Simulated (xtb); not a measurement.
**C4H11Ge (SMILES C[CH][CH](C)[GeH3]): GFN2-xTB (ALPB dmso, surface grid normal)**

Aim: a geometry optimisation of C4H11Ge. 

Program for the calculation: xtb 6.7.1.

1 further run of the same task is left out (set aside as unsound or not needed).

### Step 1. Starting point

C4H11Ge has 16 atoms, charge 0, and is taken as a doublet. SMILES: `C[CH][CH](C)[GeH3]`. Geometry: optimised at GFN2-xTB. This is one conformer, not always the lowest. The run starts from this shape.

Bond lengths: C1–C2 1.480 Å, C2–C3 1.454 Å, C3–C4 1.524 Å, C3–Ge5 2.053 Å, C1–H6 1.088 Å, C1–H7 1.091 Å, C1–H8 1.099 Å, C2–H9 1.077 Å, C3–H10 1.095 Å, C4–H11 1.090 Å, C4–H12 1.089 Å, C4–H13 1.089 Å, Ge5–H14 1.509 Å, Ge5–H15 1.501 Å, Ge5–H16 1.500 Å. Some angles: C1–C2–C3 121.6°, C2–C3–C4 113.8°, C2–C3–Ge5 109.2°, C4–C3–Ge5 108.3°, C1–C2–H9 118.9°, C3–C2–H9 118.8°, C2–C1–H6 111.1°, C2–C1–H7 111.0°, C2–C1–H8 111.4°, C2–C3–H10 110.4°.

### Step 2. A structure relaxation at GFN2-xTB (ALPB dmso, surface grid normal)

The input, xcontrol:

```
$gbsa
   gbsagrid=normal
$end
```

The input, mol.xyz:

```xyz
16
start
C     -0.166504     2.207043     0.001751
C      0.421458     0.930367     0.466401
C      0.361896    -0.274940    -0.343784
C      1.454337    -1.287059    -0.021901
Ge    -1.459953    -1.182013    -0.070557
H      0.233249     3.049333     0.563047
H      0.028038     2.363070    -1.060632
H     -1.258504     2.216163     0.129043
H      0.758951     0.852957     1.486541
H      0.385280    -0.020617    -1.408478
H      1.331519    -2.192363    -0.615796
H      1.420453    -1.560627     1.031334
H      2.436253    -0.865599    -0.233640
H     -1.747133    -2.363253    -0.964890
H     -2.580402    -0.209975    -0.299914
H     -1.618928    -1.662468     1.341496
```

Command:

```sh
$ xtb mol.xyz --gfn 2 --opt --uhf 1 --alpb dmso --input xcontrol > xtb.out
```

Standard output:

```text
* xtb version 6.7.1
[...]
      * Solvation model:               ALPB
        Solvent                        dmso
[...]
        Solvent mass                       7.8130E+01 g/mol
[...]
          :  # basis functions                  37          :
[...]
          :  # electrons                        31          :
[...]
          :  Hamiltonian                  GFN2-xTB          :
[...]
          :  net charge                          0          :
          :  unpaired electrons                  1          :
[...]
   *** convergence criteria satisfied after 12 iterations ***
[...]
   *** GEOMETRY OPTIMIZATION CONVERGED AFTER 4 ITERATIONS ***
[...]
   *** convergence criteria satisfied after 3 iterations ***
[...]
         ::                     SUMMARY                     ::
         :::::::::::::::::::::::::::::::::::::::::::::::::::::
         :: total energy             -16.017465239435 Eh    ::
         :: total w/o Gsasa/hb       -16.009552544598 Eh    ::
         :: gradient norm              0.000331052375 Eh/a0 ::
         :: HOMO-LUMO gap              4.320926118776 eV    ::
         ::.................................................::
         :: SCC energy               -16.229129460435 Eh    ::
         :: -> isotropic ES            0.001573657001 Eh    ::
         :: -> anisotropic ES          0.004320415216 Eh    ::
         :: -> anisotropic XC          0.009566221113 Eh    ::
         :: -> dispersion             -0.009601517617 Eh    ::
         :: -> Gsolv                  -0.008070460125 Eh    ::
         ::    -> Gelec               -0.000157765287 Eh    ::
         ::    -> Gsasa               -0.014567617315 Eh    ::
         ::    -> Ghb                 -0.000539771571 Eh    ::
         ::    -> Gshift               0.007194694049 Eh    ::
[...]
        16        1.0000           -0.2871968              -7.8150 (HOMO)
        17                         -0.1284057              -3.4941 (LUMO)
[...]
     #   Z          covCN         q      C6AA      α(0)
     1   6 C        3.752    -0.104    22.556     6.773
     2   6 C        2.914    -0.079    29.987     8.980
     3   6 C        3.743    -0.034    21.252     6.577
     4   6 C        3.772    -0.107    22.571     6.770
     5  32 Ge       3.718     0.108   169.661    23.385
     6   1 H        0.925     0.045     2.378     2.412
     7   1 H        0.924     0.043     2.408     2.426
     8   1 H        0.923     0.050     2.319     2.381
     9   1 H        0.926     0.021     2.717     2.577
    10   1 H        0.924     0.040     2.453     2.449
    11   1 H        0.925     0.041     2.433     2.439
    12   1 H        0.925     0.042     2.427     2.436
    13   1 H        0.925     0.042     2.419     2.432
    14   1 H        0.935    -0.031     3.647     2.986
[...]
     #   Z sym  total        # sym  WBO       # sym  WBO       # sym  WBO
 ---------------------------------------------------------------------------
     1   6 C    3.997 --     2 C    1.078     6 H    0.980     7 H    0.973
                             8 H    0.939
     2   6 C    3.449 --     3 C    1.154     1 C    1.078     9 H    0.973
                             5 Ge   0.130
     3   6 C    3.993 --     2 C    1.154     4 C    1.008    10 H    0.948
                             5 Ge   0.738
     4   6 C    3.996 --     3 C    1.008    12 H    0.984    13 H    0.981
                            11 H    0.981
     5  32 Ge   3.519 --    16 H    0.862    15 H    0.861    14 H    0.848
                             3 C    0.738     2 C    0.130
     6   1 H    0.998 --     1 C    0.980
     7   1 H    0.998 --     1 C    0.973
     8   1 H    0.995 --     1 C    0.939
[...]
molecular dipole:
                 x           y           z       tot (Debye)
 q only:        0.136       0.071      -0.138
   full:        0.337       0.180      -0.159       1.051
molecular quadrupole (traceless):
[...]
          | TOTAL ENERGY              -16.017465239435 Eh   |
          | GRADIENT NORM               0.000331052375 Eh/α |
          | HOMO-LUMO GAP               4.320926118776 eV   |
           -------------------------------------------------
[...]
```

Standard error:

```text
normal termination of xtb
```

It also wrote xtbopt.xyz:

```text
16
 energy: -16.017465239435 gnorm: 0.000331052375 xtb: 6.7.1
C           -0.16211650498068        2.21164166710599       -0.00059485292423
C            0.42327541626374        0.93368560976045        0.46603405759430
C            0.36353700884754       -0.27422431395037       -0.34008828677193
C            1.45892836805651       -1.28572269151867       -0.02026572704475
Ge          -1.46336097968282       -1.18733556109802       -0.07100588807813
H            0.23716607670768        3.05247889521329        0.56290317860938
H            0.03486714265409        2.36687517583989       -1.06242652217650
H           -1.25412574579144        2.22034158361662        0.12445270374703
H            0.76044515234462        0.85791993776942        1.48702189341332
H            0.38131635251406       -0.02355099838509       -1.40575179376787
H            1.33579752464660       -2.19018499569185       -0.61517705116708
H            1.42859831901278       -1.55974991585321        1.03305910198413
H            2.43846022590124       -0.86068166373086       -0.23515288129180
H           -1.75726869242014       -2.36873424787569       -0.96788777783747
H           -2.59033337803937       -0.21748884703242       -0.29594065910883
H           -1.63517628603440       -1.67525063416950        1.34084150482042
```

Run time: 0.22 s. Hardware: 1 thread of Intel Xeon at 2.50GHz (Skylake/Cascade Lake), shared host.

Steps, from the record of the run:

```csv
step,energy from the first frame kept (eV)
0,0.0000
1,-0.0005
2,-0.0007
3,-0.0007
```

After the run. Bond lengths: C1–C2 1.481 Å, C2–C3 1.453 Å, C3–C4 1.525 Å, C3–Ge5 2.060 Å, C1–H6 1.088 Å, C1–H7 1.091 Å, C1–H8 1.099 Å, C2–H9 1.078 Å, C3–H10 1.095 Å, C4–H11 1.090 Å, C4–H12 1.089 Å, C4–H13 1.089 Å, Ge5–H14 1.512 Å, Ge5–H15 1.504 Å, Ge5–H16 1.504 Å. Some angles: C1–C2–C3 121.7°, C2–C3–C4 113.9°, C2–C3–Ge5 109.4°, C4–C3–Ge5 108.4°, C1–C2–H9 118.9°, C3–C2–H9 118.7°, C2–C1–H6 111.0°, C2–C1–H7 111.0°, C2–C1–H8 111.3°, C2–C3–H10 110.4°.

### Step 3. Results

At GFN2-xTB (ALPB dmso, surface grid normal):

```
                      quantity          value
       total energy at the end   -16.01747 Eh
                 dipole moment         1.05 D
   HOMO energy (partly filled)       -7.82 eV
                   LUMO energy       -3.49 eV
             dispersion energy  -25.21 kJ/mol
    solvent term in the energy   -21.2 kJ/mol
mean polarisability (D4 model)     81.1 bohr³
```

What this shows: At the final geometry: Bond lengths: C1–C2 1.481 Å, C2–C3 1.453 Å, C3–C4 1.525 Å, C3–Ge5 2.060 Å, C1–H6 1.088 Å, C1–H7 1.091 Å, C1–H8 1.099 Å, C2–H9 1.078 Å, C3–H10 1.095 Å, C4–H11 1.090 Å, C4–H12 1.089 Å, C4–H13 1.089 Å, Ge5–H14 1.512 Å, Ge5–H15 1.504 Å, Ge5–H16 1.504 Å. Some angles: C1–C2–C3 121.7°, C2–C3–C4 113.9°, C2–C3–Ge5 109.4°, C4–C3–Ge5 108.4°, C1–C2–H9 118.9°, C3–C2–H9 118.7°, C2–C1–H6 111.0°, C2–C1–H7 111.0°, C2–C1–H8 111.3°, C2–C3–H10 110.4°. The optimisation took 4 steps and changed the energy by -0.001 eV.
